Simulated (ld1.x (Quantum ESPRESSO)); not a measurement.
# Nickel: generating and testing a TM potential

Do these settings give a usable potential? It is generated, then checked for transferability, scattering, ghosts and hardness.

Program: ld1.x (Quantum ESPRESSO) 7.5. Reference atom: PBE, scalar-relativistic, spherical and spin-unpolarised. All values are calculated.

### 1 Starting point

The settings as typed:

```
element                 : nickel (Ni, Z = 28)
type                    : norm-conserving Troullier–Martins (Kleinman–Bylander form)
frozen core             : [Ar]
valence charge          : 10
reference configuration : 3d8 4s2 4p0
partial waves           : 4s (bound): rc 2.35 bohr; 4p (bound, empty): rc 3.50 bohr; 3d (bound): rc 1.55 bohr
local potential         : all-electron potential smoothed inside 2.50 bohr (lloc = -2)
core correction         : not asked for
```

The outer shells as boxes (Hund's rule for the drawing; the calculation is spin-unpolarised):

```
[Ar] core
3d [↑↓][↑↓][↑↓][↑ ][↑ ]
4s [↑↓]
4p [  ][  ][  ]
```

An earlier all-electron run gives the scale for the radii.

All-electron outer shells of the reference configuration (PBE, scalar-relativistic, ld1.x):

```
shell  level (eV)  outermost node (bohr)  outermost maximum (bohr)
   3s     -111.06                   0.30                      0.64
   3p      -71.39                   0.27                      0.65
   3d       -8.87                      –                      0.63
   4s       -5.64                   0.92                      2.24
   4p       -1.22                   1.00                      3.17
```

### 2 Generation

Input file Ni.in:

```
 &input
   title='Ni', zed=28., rel=1, dft='PBE', iswitch=3,
   config='[Ar] 3d8 4s2 4p0',
   nld=3, rlderiv=3.80, eminld=-3.0, emaxld=5.0, deld=0.02
 /
 &inputp
   pseudotype=2, tm=.true., lloc=-2, rcloc=2.50,
   nlcc=.false.,
   file_pseudopw='Ni.UPF', file_wfcaegen='ae.wfc', file_wfcncgen='nc.wfc', file_beta='beta', file_chi='chi'
 /
3
4S  1  0   2.00   0.00  2.35  2.35  0.0
4P  2  1   0.00   0.00  3.50  3.50  0.0
3D  3  2   8.00   0.00  1.55  1.55  0.0
 &test
   configts(1)='3d8 4s2 4p0'
 /
```

Run with:

```
$ ld1.x < Ni.in > Ni.out
```

Output in Ni.out (without the banner and most projector matrices):

```text
     Program LD1 v.7.5
     --------------------------- All-electron run ----------------------------

     Ni
     scalar relativistic calculation

     atomic number is 28.00
     dft =PBE   lsd =0 sic =0 latt =0  beta=0.20 tr2=1.0E-14
     Exchange-correlation= PBE
                           (   1   4   3   4   0   0   0)
     mesh =1195 r(mesh) =  98.77016 a.u. xmin = -7.00 dx = 0.01250
     1 Ry =  13.60569312 eV, c = 137.03599908

     n l     nl                  e(Ry)          e(Ha)          e(eV)
     1 0     1S 1( 2.00)      -603.5861      -301.7930     -8212.2067
     2 0     2S 1( 2.00)       -72.1633       -36.0817      -981.8319
     2 1     2P 1( 6.00)       -62.0831       -31.0415      -844.6830
     3 0     3S 1( 2.00)        -8.1627        -4.0813      -111.0590
     3 1     3P 1( 6.00)        -5.2469        -2.6235       -71.3877
     3 2     3D 1( 8.00)        -0.6522        -0.3261        -8.8739
     4 0     4S 1( 2.00)        -0.4147        -0.2074        -5.6426
     4 1     4P 1( 0.00)        -0.0900        -0.0450        -1.2251

     final scf error:  5.8E-15 reached in  36 iterations

     Etot =   -3041.077413 Ry,   -1520.538706 Ha,  -41375.966038 eV

     Ekin =    3083.311555 Ry,    1541.655777 Ha,   41950.590818 eV
     Encl =   -7298.922555 Ry,   -3649.461277 Ha,  -99306.900411 eV
     Eh   =    1300.991314 Ry,     650.495657 Ha,   17700.888570 eV
     Exc  =    -126.457726 Ry,     -63.228863 Ha,   -1720.545015 eV

     normalization and overlap integrals

     s(1S/1S) =  1.000000  <r> =   0.0541  <r2> =    0.0039  r(max) =   0.0353
     s(2S/2S) =  1.000000  <r> =   0.2449  <r2> =    0.0708  r(max) =   0.2055
     s(2P/2P) =  1.000000  <r> =   0.2153  <r2> =    0.0569  r(max) =   0.1641
     s(3S/3S) =  1.000000  <r> =   0.7400  <r2> =    0.6327  r(max) =   0.6410
     s(3P/3P) =  1.000000  <r> =   0.7785  <r2> =    0.7159  r(max) =   0.6491
     s(3D/3D) =  1.000000  <r> =   1.0109  <r2> =    1.3884  r(max) =   0.6331
     s(4S/4S) =  1.000000  <r> =   2.8073  <r2> =    9.2343  r(max) =   2.2374
     s(4P/4P) =  1.000000  <r> =   4.3854  <r2> =   23.4935  r(max) =   3.1750

     ------------------------ End of All-electron run ------------------------

     --------------------- Generating NC pseudopotential ---------------------

      Generating local potential from pseudized AE potential:
      Matching radius rcloc =   2.5000
      Enforcing V''(0)=0 (lloc=-2)

      Local pseudo, rcloc= 2.504 Estimated cut-off energy=     4.95 Ry

      Wfc   4S  rcut= 2.323  Using Troullier-Martins method

      Wfc   4P  rcut= 3.465  Using Troullier-Martins method

      Wfc   3D  rcut= 1.557  Using Troullier-Martins method

     ------------------- End of pseudopotential generation -------------------

     [... the all-electron block is printed once more ...]


     Computing logarithmic derivative in   3.80595
     Computing logarithmic derivative in   3.80595
     Computing the partial wave expansion
     R is outside the sphere for l=    0 j= 0.00
     R is outside the sphere for l=    1 j= 0.00
     R is outside the sphere for l=    2 j= 0.00

     ---------------------- Testing the pseudopotential ----------------------

     Ni
     scalar relativistic calculation

     atomic number is 28.00   valence charge is 10.00
     dft =PBE   lsd =0 sic =0 latt =0  beta=0.20 tr2=1.0E-14
     mesh =1195 r(mesh) =  98.77016 xmin = -7.00 dx = 0.01250

     n l     nl             e AE (Ry)        e PS (Ry)    De AE-PS (Ry)
     3 2     3D   1( 8.00)       -0.65222       -0.65222        0.00000
     1 0     4S   1( 2.00)       -0.41473       -0.41473        0.00000
     2 1     4P   1( 0.00)       -0.09004       -0.09004        0.00000

     eps = 7.2E-15  iter = 10

     Etot =   -3041.077413 Ry,   -1520.538706 Ha,  -41375.966038 eV
     Etotps =   -73.282375 Ry,     -36.641188 Ha,    -997.057506 eV

     Ekin =     103.588407 Ry,      51.794203 Ha,    1409.392070 eV
     Encl =    -141.674172 Ry,     -70.837086 Ha,   -1927.575309 eV
     Ehrt =      70.856927 Ry,      35.428464 Ha,     964.057605 eV
     Ecxc =     -12.311462 Ry,      -6.155731 Ha,    -167.505979 eV
     Epseu=     -93.742074 Ry,     -46.871037 Ha,   -1275.425893 eV

     ---------------------- End of pseudopotential test ----------------------
```

It took 1.5 s on 1 thread of Neoverse-V1, shared host. (Generation and the later configuration tests together.)

All-electron and pseudo partial waves u(r) = r·R(r), from the program's wave files:

```csv
r (bohr),4s AE,4s PS
0.175,0.1648,0.0287
0.350,-0.1052,0.0600
0.525,-0.2724,0.0968
0.700,-0.2115,0.1422
0.875,-0.0454,0.1989
1.050,0.1374,0.2682
1.225,0.2984,0.3486
1.400,0.4257,0.4338
1.575,0.5191,0.5138
1.750,0.5826,0.5779
1.925,0.6215,0.6200
2.100,0.6407,0.6406
2.275,0.6445,0.6445
2.450,0.6364,0.6364
2.625,0.6195,0.6195
2.800,0.5961,0.5961
2.975,0.5682,0.5682
3.150,0.5374,0.5374
3.325,0.5051,0.5051
3.500,0.4721,0.4721
3.675,0.4392,0.4392
3.850,0.4071,0.4071
4.025,0.3760,0.3760
4.200,0.3464,0.3464
4.375,0.3183,0.3183
4.550,0.2919,0.2919
```

### 3 Configuration tests

Input file Ni.test.in:

```
 &input
   title='Ni', zed=28., rel=1, dft='PBE', iswitch=2,
   config='[Ar] 3d8 4s2 4p0'
 /
 &test
   file_pseudo='Ni.UPF', nconf=8,
   configts(1)='3d8 4s2 4p0',
   configts(2)='3d8 4s1 4p0',
   configts(3)='3d8 4s0 4p0',
   configts(4)='3d7 4s0 4p0',
   configts(5)='3d9 4s1 4p0',
   configts(6)='3d9 4s0 4p0',
   configts(7)='3d8 4s1.5 4p0',
   configts(8)='3d6 4s0 4p0'
 /
```

Run with:

```
$ ld1.x < Ni.test.in > Ni.test.out
```

Ni.test.out, the pseudopotential blocks, each with the warnings that came before it:

```text
     ---------------------- Testing the pseudopotential ----------------------

     Ni
     scalar relativistic calculation

     atomic number is 28.00   valence charge is 10.00
     dft =PBE   lsd =0 sic =0 latt =0  beta=0.20 tr2=1.0E-14
     mesh =1195 r(mesh) =  98.77016 xmin = -7.00 dx = 0.01250

     n l     nl             e AE (Ry)        e PS (Ry)    De AE-PS (Ry)
     3 2     3D   1( 8.00)       -0.65222       -0.65222        0.00000
     1 0     4S   1( 2.00)       -0.41473       -0.41473        0.00000
     2 1     4P   1( 0.00)       -0.09004       -0.09004        0.00000

     eps = 4.3E-15  iter = 11

     Etot =   -3041.077413 Ry,   -1520.538706 Ha,  -41375.966038 eV
     Etotps =   -73.282375 Ry,     -36.641188 Ha,    -997.057508 eV

     Ekin =     103.588406 Ry,      51.794203 Ha,    1409.392068 eV
     Encl =    -141.674172 Ry,     -70.837086 Ha,   -1927.575310 eV
     Ehrt =      70.856927 Ry,      35.428464 Ha,     964.057606 eV
     Ecxc =     -12.311462 Ry,      -6.155731 Ha,    -167.505979 eV
     Epseu=     -93.742074 Ry,     -46.871037 Ha,   -1275.425894 eV

     ---------------------- End of pseudopotential test ----------------------

     ---------------------- Testing the pseudopotential ----------------------

     Ni
     [...]
     n l     nl             e AE (Ry)        e PS (Ry)    De AE-PS (Ry)
     3 2     3D   1( 8.00)       -1.31740       -1.31466       -0.00274
     1 0     4S   1( 1.00)       -0.96899       -0.96769       -0.00130
     2 1     4P   1( 0.00)       -0.55731       -0.55744        0.00014

     eps = 8.2E-15  iter = 14

     Etot =   -3040.392221 Ry,   -1520.196111 Ha,  -41366.643535 eV
     Etotps =   -72.597523 Ry,     -36.298762 Ha,    -987.739620 eV
     dEtot_ae =       0.685191 Ry
     dEtot_ps =       0.684852 Ry,   Delta E=       0.000339 Ry

     [...]
     ---------------------- End of pseudopotential test ----------------------

     ---------------------- Testing the pseudopotential ----------------------

     Ni
     [...]
     n l     nl             e AE (Ry)        e PS (Ry)    De AE-PS (Ry)
     3 2     3D   1( 8.00)       -2.08483       -2.07733       -0.00751  !
     1 0     4S   1( 0.00)       -1.59120       -1.58315       -0.00804  !
     2 1     4P   1( 0.00)       -1.10409       -1.10210       -0.00199

     eps = 6.0E-15  iter =  7

     Etot =   -3039.116953 Ry,   -1519.558476 Ha,  -41349.292622 eV
     Etotps =   -71.326213 Ry,     -35.663107 Ha,    -970.442569 eV
     dEtot_ae =       1.960460 Ry
     dEtot_ps =       1.956162 Ry,   Delta E=       0.004298 Ry

     [...]
     ---------------------- End of pseudopotential test ----------------------

     Warning: n=3, l=2 expected 0 nodes, found 1
     ---------------------- Testing the pseudopotential ----------------------

     Ni
     [...]
     n l     nl             e AE (Ry)        e PS (Ry)    De AE-PS (Ry)
     3 2     3D   1( 7.00)       -3.45909       -3.50366        0.04457  !
     1 0     4S   1( 0.00)       -2.46040       -2.45248       -0.00793  !
     2 1     4P   1( 0.00)       -1.87049       -1.87710        0.00661  !

     eps = 7.3E-15  iter =  8

     Etot =   -3036.363194 Ry,   -1518.181597 Ha,  -41311.825830 eV
     Etotps =   -68.554968 Ry,     -34.277484 Ha,    -932.737858 eV
     dEtot_ae =       4.714218 Ry
     dEtot_ps =       4.727407 Ry,   Delta E=      -0.013189 Ry

     [...]
     ---------------------- End of pseudopotential test ----------------------

     ---------------------- Testing the pseudopotential ----------------------

     Ni
     [...]
     n l     nl             e AE (Ry)        e PS (Ry)    De AE-PS (Ry)
     3 2     3D   1( 9.00)       -0.34135       -0.32172       -0.01964  !
     1 0     4S   1( 1.00)       -0.33017       -0.33473        0.00456
     2 1     4P   1( 0.00)       -0.05529       -0.05767        0.00237

     eps = 5.7E-16  iter = 27

     Etot =   -3041.194656 Ry,   -1520.597328 Ha,  -41377.561212 eV
     Etotps =   -73.385596 Ry,     -36.692798 Ha,    -998.461902 eV
     dEtot_ae =      -0.117243 Ry
     dEtot_ps =      -0.103221 Ry,   Delta E=      -0.014022 Ry

     [...]
     ---------------------- End of pseudopotential test ----------------------

     ---------------------- Testing the pseudopotential ----------------------

     Ni
     [...]
     n l     nl             e AE (Ry)        e PS (Ry)    De AE-PS (Ry)
     3 2     3D   1( 9.00)       -0.95276       -0.92275       -0.03001  !
     1 0     4S   1( 0.00)       -0.84752       -0.84950        0.00199
     2 1     4P   1( 0.00)       -0.47532       -0.47867        0.00335

     eps = 3.6E-16  iter = 10

     Etot =   -3040.613026 Ry,   -1520.306513 Ha,  -41369.647736 eV
     Etotps =   -72.800090 Ry,     -36.400045 Ha,    -990.495686 eV
     dEtot_ae =       0.464387 Ry
     dEtot_ps =       0.482285 Ry,   Delta E=      -0.017898 Ry

     [...]
     ---------------------- End of pseudopotential test ----------------------

     ---------------------- Testing the pseudopotential ----------------------

     Ni
     [...]
     n l     nl             e AE (Ry)        e PS (Ry)    De AE-PS (Ry)
     3 2     3D   1( 8.00)       -0.97032       -0.96912       -0.00120
     1 0     4S   1( 1.50)       -0.68198       -0.68169       -0.00029
     2 1     4P   1( 0.00)       -0.31049       -0.31063        0.00014

     eps = 3.1E-15  iter = 13

     Etot =   -3040.804182 Ry,   -1520.402091 Ha,  -41372.248545 eV
     Etotps =   -73.009169 Ry,     -36.504584 Ha,    -993.340347 eV
     dEtot_ae =       0.273231 Ry
     dEtot_ps =       0.273206 Ry,   Delta E=       0.000024 Ry

     [...]
     ---------------------- End of pseudopotential test ----------------------

     ---------------------- Testing the pseudopotential ----------------------

     Ni
     [...]
     n l     nl             e AE (Ry)        e PS (Ry)    De AE-PS (Ry)
     3 2     3D   1( 6.00)       -5.03277       -5.12704        0.09426  !
     1 0     4S   1( 0.00)       -3.43415       -3.44334        0.00919  !
     2 1     4P   1( 0.00)       -2.75178       -2.79475        0.04296  !

     eps = 6.8E-18  iter =  9

     Etot =   -3032.132874 Ry,   -1516.066437 Ha,  -41254.269391 eV
     Etotps =   -64.253381 Ry,     -32.126690 Ha,    -874.211780 eV
     dEtot_ae =       8.944539 Ry
     dEtot_ps =       9.028994 Ry,   Delta E=      -0.084456 Ry

     [...]
     ---------------------- End of pseudopotential test ----------------------
```

The tests as a table, with energies relative to 3d8 4s2 4p0. A star marks tests that logged a warning.

| valence configuration | charge | ΔE all-electron (eV) | error AE − PS (meV) |
| --- | --- | --- | --- |
| 3d8 4s1 4p0 | +1 | 9.322 | +4.6 |
| 3d8 4s0 4p0 | +2 | 26.673 | +58 |
| 3d7 4s0 4p0 * | +3 | 64.140 | -179 |
| 3d9 4s1 4p0 | 0 | -1.595 | -191 |
| 3d9 4s0 4p0 | +1 | 6.318 | -244 |
| 3d8 4s1.5 4p0 | +0.5 | 3.717 | +0.3 |
| 3d6 4s0 4p0 | +4 | 121.697 | -1149 |

### 4 Does it scatter like the atom?

Taken from the files of the generation run. The phase is arctan(r·u′/u) with u = r·R, unwrapped, with energies in Ry. A pole is an energy at which the radial function vanishes at the test radius. The pseudo phase is shifted by a multiple of π to meet the all-electron one at the reference energy. Levels narrower than the energy grid can be missing from the poles. The last column is the largest difference on the grid between −1 and +1 Ry.

| channel | radius (bohr) | reference (Ry) | poles AE | poles PS | window around the reference with phases within 0.05 rad (Ry) | largest difference near zero (rad) |
| --- | --- | --- | --- | --- | --- | --- |
| s | 3.81 | -0.41 | -0.11, 3.02 | -0.11, 2.90 | below 1.1 | 0.008 |
| p | 3.81 | -0.09 | 0.51, 3.73 | 0.51, 3.26 | below 1.4 | 0.007 |
| d | 3.81 | -0.65 | -0.64, 1.63 | -0.64, 1.81 | below 0.3 | 0.194 |

Phases (rad) along the scan:

```csv
E (Ry),d AE,d PS,s AE,s PS
-3.00,1.422,1.422,1.408,1.408
-2.52,1.409,1.409,1.390,1.390
-2.04,1.393,1.393,1.364,1.364
-1.56,1.369,1.369,1.321,1.321
-1.08,1.330,1.330,1.222,1.222
-0.60,-1.772,-1.771,0.465,0.464
-0.12,-1.966,-1.961,-1.565,-1.566
0.36,-2.445,-2.385,-1.779,-1.780
0.84,-4.200,-4.083,-2.062,-2.071
1.32,-4.615,-4.569,-3.524,-3.591
1.80,-4.753,-4.709,-4.425,-4.443
2.28,-4.870,-4.800,-4.602,-4.614
2.76,-5.122,-4.908,-4.682,-4.694
3.24,-6.874,-5.186,-4.736,-4.754
3.72,-7.620,-6.880,-4.786,-4.823
4.20,-7.757,-7.590,-4.851,-4.972
4.68,-7.821,-7.731,-4.980,-6.537
```

### 5 Plane-wave convergence, by spherical Bessel functions

A separate test, outside the generator: the pseudo-atom's Hamiltonian at the reference potential is diagonalised in spherical Bessel functions j_l(qr) that vanish at 20 bohr, with q² up to the cutoff.

All-electron valence levels (Ry): 4s -0.4147, 4p -0.0900, 3d -0.6522. The lowest levels of each channel (Ry) by cutoff; the last column sums, over occupied levels, occupation times the distance from the level at 400 Ry. A positive value at high cutoff is not a bound level.

```csv
cutoff (Ry),s #1,p #1,d #1,f #1,Σ f·Δε (mRy)
8,-0.4108,-0.0900,0.0625,0.1130,5725.5
21,-0.4142,-0.0900,0.0624,0.1130,5717.8
45,-0.4147,-0.0900,0.0591,0.1130,5690.5
80,-0.4147,-0.0900,-0.6039,0.1130,386.3
110,-0.4147,-0.0900,-0.6511,0.1130,8.7
140,-0.4147,-0.0900,-0.6518,0.1130,3.1
200,-0.4147,-0.0900,-0.6522,0.1130,0.5
260,-0.4147,-0.0900,-0.6522,0.1130,0.0
400,-0.4147,-0.0900,-0.6522,0.1130,0.0
```

The sum stays within 10 mRy from 110 Ry and within 1 mRy from 200 Ry. The sum leaves out empty levels, which can need more. Ghost test: no level below the all-electron spectrum of its channel (s, p, d, f tested).

### 6 Outcome

| quantity | value |
| --- | --- |
| cutoffs for 10 and 1 mRy, occupied levels | 110 Ry and 200 Ry |
| bound ghosts | none found |
| largest test error (AE − PS) | -1149 meV, for 3d6 4s0 4p0 |
| largest phase difference near zero energy, channels read | 0.194 rad |

By total energies transferability is poor: the largest error is 1149 meV on 121.7 eV, for 3d6 4s0 4p0. That test lies far up in energy; among those under 40 eV, nearer to bonding, the largest error is 244 meV. The potential is hard: the looser tolerance needs 110 Ry. The slowest occupied level is 3d: taken alone it needs 120 Ry to come within 1 mRy, against 21 Ry for 4s. The Bessel-basis test finds no level below the valence levels. Of the channels read, d scatters worst near zero energy, by up to 0.19 rad.
